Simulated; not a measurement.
# C on a two-dimensional sheet of SnGe of the honeycomb type: a line through a two-coordinate scan

Aim: follow the energy of C on a two-dimensional sheet of SnGe of the honeycomb type (2 atoms of substrate and one adsorbate in a 1 × 1 cell) along one coordinate, position of C3 along the long diagonal of the hexagonal surface cell, from above Ge1, with the other held at height of C3 above the plane of Ge1 = 1.51 Å.

Method: DFT PBE+D3(BJ), scalar-relativistic, plane waves, PAW.

20 further runs of the same task are left out: 20 set aside as unsound or not needed.

## Step 1: Starting point

The structure is trigonal, space group P3m1 (No. 156). The conventional cell has a = 4.338 Å, b = 4.338 Å, c = 17.777 Å, α = 90.00°, β = 90.00°, γ = 120.00°. Ge (site symmetry 3m) is surrounded by 1 C at 1.51 Å. Sn (site symmetry 3m) is surrounded by 3 Ge at 2.62 Å. C (site symmetry 3m) has 1 Ge at 1.51 Å as nearest neighbours.

As a file:

```cif
data_structure
_symmetry_space_group_name_H-M 'P3m1'
_symmetry_Int_Tables_number 156
_cell_length_a 4.3384
_cell_length_b 4.3384
_cell_length_c 17.7771
_cell_angle_alpha 90.000
_cell_angle_beta 90.000
_cell_angle_gamma 120.000
_cell_volume 289.77
loop_
_atom_site_label
_atom_site_type_symbol
_atom_site_symmetry_multiplicity
_atom_site_Wyckoff_symbol
_atom_site_fract_x
_atom_site_fract_y
_atom_site_fract_z
_atom_site_occupancy
Ge1 Ge 1 b 0.33333 0.66667 0.26872 1
Sn1 Sn 1 c 0.66667 0.33333 0.22501 1
C1 C 1 b 0.33333 0.66667 0.35366 1
```

This is the geometry of the first run shown, built on a cell relaxed beforehand with the same method.

## Step 2: Plan of the line

Atoms count from 1 in the order of the input.

C is moved along a line over the surface and along the normal, above a rigid substrate.

- position of C3 along the long diagonal of the hexagonal surface cell, from above Ge1: 9 values from 0.00 to 6.68 Å, periodic
- height of C3 above the plane of Ge1: 8 values from −0.30 to 3.71 Å

Nothing else is relaxed. Points are written as (first, second).

## Step 3: Grid point (0.00 Å, 1.51 Å)

The cell repeats along c, and a dipole correction in the vacuum removes the field between the copies.

The input, input.yaml:

```yaml
crystal:
  lattice:
    - [4.3384064002, 0.0, 0.0]
    - [-2.1692032001, 3.7571701546, 0.0]
    - [0.0, 0.0, 17.7770937328]
  atoms:
    - { symbol: Ge, position: [0.3333333333, 0.6666666667, 0.2687218622] }
    - { symbol: Sn, position: [0.6666666667, 0.3333333333, 0.2250086578] }
    - { symbol: C, position: [0.3333333333, 0.6666666667, 0.3536626305], spin: 2.0 }
basis:
  ecutwfc: 420
kpoints:
  mp_grid: { grid: [6, 6, 1] }
hamiltonian:
  xc: pbe
  pseudopotentials: { kind: paw, paw: { folder: soft_1 } }
  dispersion: d3bj
scf:
  occupations: { method: gaussian, width: 0.05 }
output:
  forces: true
  eigenvalues: true
  populations: true
  write_density: true
  write_potential: true
  elf: true
  volumetric_format: npy
magnetization:
  spin_polarized: true
efield:
  axis: 3
  dipole_correction: true
  ramp_width: 0.04
```

Launch:

```bash
dft run input.yaml --threads 1 --pin off --max-ram 3072MiB --backend cpu --events-out ev --progress --plain --runs-dir out
```

Log:

```text
Warning: RAYON_NUM_THREADS=1 ignored (pool sized by the plan → 1); use --threads N
Engine: dft, aarch64-unknown-linux-gnu
Pseudopotentials: kind: paw
Pseudopotential: Ge, paw, valence charge 14, recommended cutoff 420 eV (normal), <dir>
Pseudopotential: Sn, paw, valence charge 14, recommended cutoff 420 eV (normal), <dir>
Pseudopotential: C, paw, valence charge 4, recommended cutoff 420 eV (normal), <dir>
Functional definition: PBE
  parameter kappa = 0.804
  parameter beta = 0.06672455060314922
  exchange = pbe_x(kappa = kappa, mu = beta*pi^2/3)
  correlation = pbe_c(beta = beta)
Crystal: 3 atoms, lattice volume = 289.769 Å³
Basis set: ecut = 420 eV, 5681 PW (Γ), exchange–correlation on 60×60×240 points (8 copies of the dense FFT grid, shifted against one another)
Bands: 21, of which v1, the nominal top of the filled ones, is band 16 counted from 1 (15 counted from 0)
Symmetry: 6 space group operations
k-points: 7 of 36 (time reversal used)
Non-local potential: Ge, projectors of the file, l = 0: 2, l = 1: 2, l = 2: 3, l = 3: 1
Non-local potential: Sn, projectors of the file, l = 0: 2, l = 1: 2, l = 2: 2, l = 3: 1
Non-local potential: C, projectors of the file, l = 0: 2, l = 1: 2, l = 2: 1
PAW form: soft (Blöchl's): semilocal exchange-correlation on the pseudo side does not see the compensation charge
PAW one-centre angular grid: Ge, 590 points (default); XC on 64 Gauss nodes
PAW one-centre angular grid: Sn, 590 points (default); XC on 64 Gauss nodes
PAW one-centre angular grid: C, 110 points (default); XC on 64 Gauss nodes
Initial density: superposition of atomic densities (neutral atoms: chi_scale 0, normalization atom)
Starting moments: Σ|m| = 2 μB on 1 of 3 sites
Initial wavefunctions: pseudopotential atomic-orbital guess
Functional: x = pbe(κ = 0.804, μ = 0.2195149727645171), c = pbe(β = 0.06672455060314922)
SCF iter   1: F=—  HF=-10564.902576 eV  |F-HF|=—  |Δ(HF+E_count)|=         —  Δρ=3.98e-2 (↑1.63e-2 ↓3.98e-2)  dr2=2.80e1  dr2_m=5.15e-1  M=0.389 μB ∫|m|=0.868 μB  β_m=0.30  ethr=3.10e-3  p=0.000 e·Å  D=1.71e-6 V/Å  ΔV_dip=-0.00 eV  dr2_dipole=4.34e0  V_vac-E_F(+/−)=6.82/6.82 eV  ⟨swp⟩=7.6  Hψ=1702  notcnv=0
efield: sawtooth ramp at fractional position 0.7693 (placed from the atoms, in the widest stretch of the axis that holds none; the zero of the levels goes with the place), width 0.0400; the density the first Hamiltonian is built on has a dipole p = 0.000 e·Å; the dipole correction subtracts the counter field D = 1.71e-6 V/Å, which shifts the + side's vacuum level by -0.00 eV against the − side's; the planar-averaged density in the ramp window peaks in size at 1.2e-6 e/Å³
preconditioner: auto → Resta (q_TF=auto, 1.890 Å⁻¹)  ε∞=1.8  [insulator: Δε(μ)=0.510 eV  Ē_g=7.568 eV  σ=0.050 eV  W_gap=0.50  n_scr=40 (ndim 8)  ℏωp=6.9 eV  f_vac=0.672  D(μ)=3.76/eV (n_scr^D=8)  ε∞_Penn≈1.8  vacuum switching on, ρ_ref=4.2e-3 e/Å³]
spin=Collinear: Resta preconditioning applied to the charge; magnetization (m = ρ↑ − ρ↓) channel mixes plain (no charge-response kernel on spin).
SCF iter   2: F=—  HF=-10565.861159 eV  |F-HF|=—  |Δ(HF+E_count)|=   9.59e-1  Δρ=3.25e-2 (↑3.25e-2 ↓2.11e-2)  dr2=4.42e1  dr2_m=2.23e-1  M=1.111 μB ∫|m|=1.177 μB  β_m=0.30  ethr=3.10e-3  p=-0.645 e·Å  D=-4.03e-1 V/Å  ΔV_dip=7.16 eV  dr2_dipole=1.05e1  V_vac-E_F(+/−)=8.53/1.37 eV  ⟨swp⟩=4.7  Hψ=870  notcnv=0  defer=12  κ⁻¹=1.0e0(r=1)
SCF iter   3: F=—  HF=-10561.924845 eV  |F-HF|=—  |Δ(HF+E_count)|=    3.94e0  Δρ=1.24e-2 (↑7.00e-3 ↓1.24e-2)  dr2=9.98e-1  dr2_m=1.22e-1  M=0.580 μB ∫|m|=0.952 μB  β_m=0.30  ethr=3.10e-3  p=-0.211 e·Å  D=-1.32e-1 V/Å  ΔV_dip=2.35 eV  dr2_dipole=1.17e-1  V_vac-E_F(+/−)=7.07/4.72 eV  ⟨swp⟩=5.5  Hψ=882  notcnv=0  defer=10  κ⁻¹=1.8e-3(r=2)
[... 8 lines left out ...]
spin-set hold released at iteration 10 (site moments contracting): the magnetisation degrees of freedom join the quasi-Newton model from the next iteration; the mixer history was flushed
[... 1 line left out ...]
density mixer auto → broyden: gapped, with many states about μ (density of states about μ 1.02 of a free-electron gas's, 40 screened modes)
[... 8 lines left out ...]
SCF iter  20: F=—  HF=-10562.029697 eV  |F-HF|=—  |Δ(HF+E_count)|=   1.63e-8  Δρ=3.74e-7 (↑3.63e-7 ↓3.74e-7)  dr2=9.23e-10  dr2_m=2.54e-10  M=0.000 μB ∫|m|=0.000 μB  β_m=0.32  ethr=1.33e-11  p=-0.326 e·Å  D=-2.04e-1 V/Å  ΔV_dip=3.62 eV  dr2_dipole=8.71e-11  V_vac-E_F(+/−)=7.39/3.76 eV  ⟨swp⟩=8.9  Hψ=1715  notcnv=0  κ⁻¹=6.5e-8(r=8)
SCF iter  21: F=—  HF=-10562.029697 eV  |F-HF|=—  |Δ(HF+E_count)|=   3.11e-9  Δρ=1.54e-7 (↑1.54e-7 ↓1.48e-7)  dr2=1.34e-10  dr2_m=3.83e-11  M=-0.000 μB ∫|m|=0.000 μB  β_m=0.40  ethr=2.89e-12  p=-0.326 e·Å  D=-2.04e-1 V/Å  ΔV_dip=3.62 eV  dr2_dipole=3.51e-13  V_vac-E_F(+/−)=7.39/3.76 eV  ⟨swp⟩=8.1  Hψ=1491  notcnv=0  κ⁻¹=8.6e-9(r=8)
SCF iter  22: F=-10562.029697 eV  HF=-10562.029697 eV  |F-HF|=3.09e-11  |Δ(HF+E_count)|=  7.73e-10  Δρ=5.67e-8 (↑5.67e-8 ↓5.10e-8)  dr2=2.10e-11  dr2_m=5.18e-12  M=-0.000 μB ∫|m|=0.000 μB  ethr=1.00e-12  p=-0.326 e·Å  D=-2.04e-1 V/Å  ΔV_dip=3.62 eV  dr2_dipole=5.57e-13  V_vac-E_F(+/−)=7.39/3.76 eV  ⟨swp⟩=7.1  Hψ=1397  notcnv=0
SCF 1 converged in 22 iterations: F = -10562.029697 eV  dr2 = 2.10e-11
WARN: the starting moments were not kept: the SCF closed with an absolute magnetisation of 1.4e-6 μB, where they sum to 2 μB in size (1 site). That is at most 0.1 of that sum. Measured as dr2_m measures the in/out step, that magnetisation stands 1.7e-13 eV from none, at or under the dr2_threshold of 1.0e-7 eV: it is no larger than a step whose dr2_m would equal this threshold. The system may hold no moment; this SCF shows only that its start led to no more than that. To try another start: raise the starting moments (crystal.atoms[].spin, magnetization.per_species, magnetization.initial_magnetization, or on a non-collinear deck that types none of these the spinor_matrix: blocks that start its atoms; where the total moment is fixed, keep their sum and leave initial_magnetization as it is; typed ones take the place of any that the run laid by itself, positive ones on a crystal's lanthanoids without a Hubbard term where scf.initial_density.shell_occupations: [] is typed) or, if the notice of its spin-set hold's release reads "site moments contracting" or "site moments show no strong build", lengthen the hold (scf.mixing.spin_hold: { on: { confirm: 4 } }). Each may lead to a state that holds a moment. A second SCF, from the converged charge density, with the starting moments and any scf.initial_density.shell_occupations laid on it anew, would have followed, and was not run: the deck does not ask for one (magnetization.retry_lost_moments is false, the default). To let it run, set magnetization.retry_lost_moments: true and run the deck again, where that key's refused combinations let it; where memory then withholds it, that run's warning says so.
WARN: The output density's exchange-correlation potential varies sharply where the density is thin. Do not read a vacuum level from v_tot or v_xc, or from such a field of the output density. On a cell that repeats whose density bears no net charge and no dipole along the vacuum's axis use v_es (v_loc + v_h of the components); under efield.dipole_correction with no amplitude use v_es + v_field, which holds any external_charges[].barrier, or the levels of the report's work_function block, which leave it out; under a non-zero efield.amplitude the vacuum is tilted and has no level; on a cell that repeats and bears such a dipole with no correction it is tilted too, and efield.dipole_correction with no amplitude gives each side of its ramp a level where efield: is served; in a cell that repeats whose density bears a net charge (total_charge, or a fill off its count) it is curved and has none; of a slab under crystal.periodic whose density bears no net charge use v_es, which has a level on each side, short of where the two are joined; of another it falls or rises all the way out and has none; of a slab beside external_charges read slab_vacuum_level instead, which it has where they leave it neutral. The grid or the basis barely resolves most such structure, and the values can differ between equally converged runs; as a rule a tighter scf.convergence.dr2_threshold does not remove it. Where the density itself ripples (under the LDA too) a higher basis.ecutwfc lessens it. The files hold the spikes' plane waves up to the density's cutoff. Files: v_tot_of_output_density and the like, and their columns of v_z.tsv (output.write_potential); v_xc_of_output_density and the like, and their columns of v_comp_z.tsv (output.write_potential_components). Measured: with its Gaussian average of σ = 0.25 Å subtracted twice, the exchange-correlation potential is over 0.1 eV at 99 of the grid points where the equally averaged density (valence and model cores) is under 1e-3 e/Å³, and 0.263 eV at the most among them, at an averaged density of 9.4e-4 e/Å³. The input density's (outcome.potential() and, of a run that writes arrays, v_tot and v_xc) is over 0.1 eV, so measured, at 170 points of its own thin density, 0.299 eV at the most. See output.write_potential in the manual, Limitations
this state was not tested for a lower state beside it, because the mixer in use, unlike msr1, does not test its closes by its own steps (another_mixer; see scf.mixing.algorithm and scf.lower_state_search)
SCF converged after 22 iterations
Magnetization: -0.0000 μB (16.0000 up, 16.0000 down)
Absolute magnetization: 0.0000 μB (∫|ρ↑−ρ↓|, with the PAW one-centre terms)
Spin contamination: 0.0000 ħ² per cell (⟨S²⟩ above its minimum at these occupations)
Per-site moments (μB) at R_I (Å): [(3.5970183956574874e-8, 0.6228749999196235), (3.520916860727666e-8, 1.0818041974074843), (-6.330681782322179e-8, 0.6228749999196235)]
Free energy (F): -10562.029697 eV
Harris-Foulkes:  -10562.029697 eV  (|F-HF|=3.09e-11)
Internal energy: -10562.029689 eV  (E = F + TS)
E sigma→0 (E₀):  -10562.029693 eV
Entropy (-TS):   -0.000009 eV (-0.003 meV/atom)
Fermi energy:    -2.596731 eV
Dipole field:    D = -0.203673 V/Å  (p = -0.326155 e·Å, saw-weighted, corrected)
Work function:   Φ+ = 7.3854 eV   Φ− = 3.7646 eV
Levels:          The Fermi level and band energies are counted from a zero that moves with the ramp; work functions are not
--- Per-component energies (eV) ---
  E_band       = -612.284625
  E_kinetic    = 343.819282
  E_local      = -15446.593022  (includes V_loc(G=0)·N_el)
  E_nonlocal   = 390.054058
  E_hartree    = 7460.388745
  E_xc         = -243.564633
  E_vxc        = -201.285413  (∫ρ·V_xc dr)
  E_paw        = -6478.508924  (= ΣΔE_a)
  E_vpaw       = -615.749835  (= ΣTr[D̂ρ^β])
  E_aug_tail   = 0.000321  (compensation charges beyond the density's cutoff)
  E_efield     = 0.033214  (sawtooth field / dipole correction)
  E_vefield    = -3.307582  (∫n·V_field dr)
  E_ewald      = 3412.782497
  E_disp       = -0.441227  (pairwise vdW)
  E_smearing   = -0.000009  (= −TS)
  E_closure    = -0.000000  (closes the sum)
  Σ components = -10562.029697   (vs F -10562.029697, Δ=0.00e0)
--- Forces (eV/Å), atoms counted from 1 ---
  atom   1  Ge    -0.00000000    -0.00000000   -15.58688547
  atom   2  Sn    -0.00000000     0.00000000    -1.12489088
  atom   3  C      0.00000000     0.00000000    16.71177287
  max |Σ_I F_I| component: 3.49e-6 eV/Å
--- Band table (eV; the first three rows and the last of 14) ---
  k-point 0 ↑: bands = ["-27.6694", "-27.2343", "-27.2343", "-27.1447", "-27.1447", "-24.6074", "-24.6056", "-24.6056", "-24.5709", "-24.5709", "-15.5965", "-11.0477", "-4.8066", "-4.8066", "-4.7269", "-2.8265", "-1.8335", "-1.3827", "-1.3827", "0.9205", "1.4910"]
  k-point 1 ↑: bands = ["-27.6697", "-27.2343", "-27.2340", "-27.1449", "-27.1447", "-24.6136", "-24.6019", "-24.5989", "-24.5720", "-24.5703", "-15.4677", "-10.9584", "-6.1882", "-5.0773", "-4.4108", "-2.7283", "-2.2112", "-1.4644", "-0.5923", "1.1945", "1.5813"]
  k-point 2 ↑: bands = ["-27.6702", "-27.2343", "-27.2333", "-27.1453", "-27.1449", "-24.6199", "-24.5957", "-24.5924", "-24.5734", "-24.5678", "-15.1805", "-10.7247", "-7.7770", "-5.5280", "-4.4247", "-3.2040", "-1.6970", "-1.6053", "-0.7377", "1.8042", "2.8014"]
  k-point 6 ↓: bands = ["-27.6706", "-27.2343", "-27.2326", "-27.1508", "-27.1399", "-24.6215", "-24.5946", "-24.5875", "-24.5750", "-24.5651", "-14.9402", "-10.4075", "-8.4524", "-6.8996", "-4.2744", "-3.1465", "-2.4753", "-1.0119", "2.2508", "2.5076", "2.6574"]
--- Löwdin populations: 3 sites ---
  site symbol       q [e]    m [muB]
     0     Ge     13.9338     0.0000
     1     Sn     13.6407     0.0000
     2      C      4.2540    -0.0000
  spilling = 0.005358 (of n_electrons = 32.000000)
```

It took 26 s on 1 thread of Arm Neoverse V1, shared host; peak memory 0.45 GiB.

Read from this run: gap on the mesh 0.25 eV (a mesh can miss band crossings, so it may be none); dipole along +c -0.326 e·Å per cell.

Plane-averaged electrostatic potential energy of an electron across the slab, counted from the valence-band top:

(z (Å), V (eV)): (0.00, 3.89), (0.30, 3.89), (0.59, 3.89), (0.89, 3.88), (1.19, 3.86), (1.48, 3.82), (1.78, 3.75), (2.07, 3.60), (2.37, 3.28), (2.67, 2.63), (2.96, 1.27), (3.26, -1.74), (3.56, -4.05), (3.85, -4.96), (4.15, -7.05), (4.44, -8.66), (4.74, -7.29), (5.04, -4.07), (5.33, -1.49), (5.63, 0.79), (5.93, 0.54), (6.22, -0.14), (6.52, 1.36), (6.81, 4.34), (7.11, 6.30), (7.41, 7.02), (7.70, 7.32), (8.00, 7.44), (8.30, 7.49), (8.59, 7.50), (8.89, 7.51), (9.18, 7.52), (9.48, 7.52), (9.78, 7.52), (10.07, 7.52), (10.37, 7.52), (10.67, 7.52), (10.96, 7.52), (11.26, 7.52), (11.56, 7.52), (11.85, 7.52), (12.15, 7.52)

By site:

| atom | Löwdin electrons |
| --- | --- |
| Ge1 | 13.93 |
| Sn2 | 13.64 |
| C3 | 4.25 |

The Löwdin counts miss 0.17 of the 32 electrons, which the atomic orbitals do not span, so they are no charges.

Density in a lattice plane of the grid's cell (edges 4.34 and 17.78 Å, at 0.667 of the third edge), which holds Ge and C.

Ten even steps from ' ' (0.00 e/Å³) to '@' (15.33 e/Å³):
```
            
            
            
            
            
            
            
            
            
            
            
            
    ..      
    ::      
    @@      
            
            
            
            
            
```
Columns run along the first of these edges and rows up along the second, over one cell in 6 and 20 even steps from the bottom left corner. Atoms in the plane (fractional): Ge at (0.33, 0.27), C at (0.33, 0.35).

ELF in the same plane.

Ten even steps from ' ' (0.00) to '@' (0.98):
```
            
            
            
            
            
            
            
            
            
  ..::..    
..##@@##..  
--@@@@@@--  
::**  **::  
--++==++--..
====..====--
==++++++====
::  ....::==
          ..
            
            
```
Columns run along the first of these edges and rows up along the second, over one cell in 6 and 20 even steps from the bottom left corner. Atoms in the plane (fractional): Ge at (0.33, 0.27), C at (0.33, 0.35).

Both are smooth fields of the valence electrons: close to the nuclei they are not physical.

The highest ELF values outside the cores: 0.99 beside C, off the lines to its neighbours, 0.9 Å from C; 0.87 on the C–Ge line, 0.5 Å from C; 0.75 outside the outer layer, 1.8 Å from Sn.

## Step 4: The run at (0.83 Å, 1.51 Å)

Changes to input.yaml since step 3:

```diff
@@ -8,3 +8,3 @@
     - { symbol: Sn, position: [0.6666666667, 0.3333333333, 0.2250086578] }
-    - { symbol: C, position: [0.3333333333, 0.6666666667, 0.3536626305], spin: 2.0 }
+    - { symbol: C, position: [0.4444444444, 0.5555555556, 0.3536626305], spin: 2.0 }
 basis:
@@ -23,6 +23,2 @@
   populations: true
-  write_density: true
-  write_potential: true
-  elf: true
-  volumetric_format: npy
 magnetization:
```

Launch:

```bash
dft run input.yaml --threads 1 --pin off --max-ram 3072MiB --backend cpu --events-out ev --progress --plain --runs-dir out
```

Log, cut to the lines that bear on the results:

```text
[...]
WARN: the starting moments were not kept: the SCF closed with an absolute magnetisation of 5.0e-6 μB, where they sum to 2 μB in size (1 site). That is at most 0.1 of that sum. Measured as dr2_m measures the in/out step, that magnetisation stands 5.5e-12 eV from none, at or under the [...]
SCF converged after 23 iterations
Magnetization: 0.0000 μB (16.0000 up, 16.0000 down)
Absolute magnetization: 0.0000 μB (∫|ρ↑−ρ↓|, with the PAW one-centre terms)
Spin contamination: 0.0000 ħ² per cell (⟨S²⟩ above its minimum at these occupations)
Per-site moments (μB) at R_I (Å): [(6.128431000352884e-9, 0.7117511005339553), (2.8719951270470336e-7, 1.081804197311619), (-8.117713277192794e-7, 0.7117511005339553)]
Free energy (F): -10564.312113 eV
[...]
E sigma→0 (E₀):  -10564.312113 eV
Fermi energy:    -2.520426 eV
Dipole field:    D = -0.150960 V/Å  (p = -0.241743 e·Å, saw-weighted, corrected)
Work function:   Φ+ = 6.8051 eV   Φ− = 4.1215 eV
Levels:          The Fermi level and band energies are counted from a zero that moves with the ramp; work functions are not
[...]
--- Forces (eV/Å), atoms counted from 1 ---
  atom   1  Ge    -2.04384806     1.18001623    -1.94165334
  atom   2  Sn     0.03687448    -0.02128949    -0.78412707
  atom   3  C      2.00696669    -1.15872276     2.72577619
[...]
--- Band table (eV; the first three rows and the last of 26) ---
  k-point 0 ↑: bands = ["-27.0589", "-26.9738", "-26.9673", "-26.9256", "-26.9013", "-24.1793", "-24.1771", "-24.1338", "-24.1237", "-24.1056", "-14.8866", "-10.6505", "-5.2037", "-4.2943", "-3.9111", "-3.0587", "-1.9331", "-1.6423", "-0.1876", "0.7435", "1.5775"]
[...]
--- Löwdin populations: 3 sites ---
  site symbol       q [e]    m [muB]
     0     Ge     13.9172     0.0000
     1     Sn     13.6848     0.0000
     2      C      4.2519    -0.0000
  spilling = 0.004566 (of n_electrons = 32.000000)
```

Run time: 40 s. Hardware: 1 thread of Arm Neoverse V1, shared host; peak memory 0.49 GiB.

This gives gap on the mesh 0.36 eV (a mesh can miss band crossings, so it may be none); dipole along +c -0.242 e·Å per cell.

(Part 1 of 2 ends here.)
